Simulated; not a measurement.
# SiAu3: the cost of one run

Method: DFT PBEsol, scalar-relativistic, plane waves, PAW.

## Step 1: The starting structure

Symmetry: Fm-3m, No. 225, cubic system. The conventional cell has a = 6.571 Å, b = 6.571 Å, c = 6.571 Å, α = 90.00°, β = 90.00°, γ = 90.00°. Si (site symmetry m-3m) is surrounded by 8 Au at 2.85 Å. Au (site symmetry -43m) is surrounded by 4 Si at 2.85 Å and 4 Au at 2.85 Å. Au (site symmetry m-3m) has 8 Au at 2.85 Å as nearest neighbours.

Structure file:

```
Si Au
1.0
     0.00000    3.28573    3.28573
     3.28573    0.00000    3.28573
     3.28573    3.28573    0.00000
Si Au
1 3
Direct
  0.00000 0.00000 0.00000
  0.25000 0.25000 0.25000
  0.75000 0.75000 0.75000
  0.50000 0.50000 0.50000
```

The structure comes from the Materials Project (structure only).

## Step 2: A distortion that keeps the symmetry

What differs from the listed cell: strain xx, yy, zz, yz, xz, xy = -1.8, -1.8, -1.8, +0.0, +0.0, +0.0 %.

input.yaml

```yaml
crystal:
  lattice:
    - [0.0, 3.2260650706, 3.2260650706]
    - [3.2260650706, 0.0, 3.2260650706]
    - [3.2260650706, 3.2260650706, 0.0]
  atoms:
    - { symbol: Si, position: [0.0, 0.0, 0.0] }
    - { symbol: Au, position: [0.25, 0.25, 0.25] }
    - { symbol: Au, position: [0.75, 0.75, 0.75] }
    - { symbol: Au, position: [0.5, 0.5, 0.5] }
basis:
  ecutwfc: 420
kpoints:
  mp_grid: { grid: [12, 12, 12] }
hamiltonian:
  xc: pbesol
scf:
  occupations: { method: gaussian, width: 0.1 }
output:
  forces: true
  stress: true
  eigenvalues: true
```

Command:

```
$ dft run input.yaml --threads 1 --pin off --max-ram 1331MiB --backend cpu --events-out ev --progress --plain --runs-dir out
```

**Question.** How long does this run take on 1 thread of an x86-64 CPU, shared host, and how much memory does it need?

About 15 s, with a peak of 0.44 GiB.
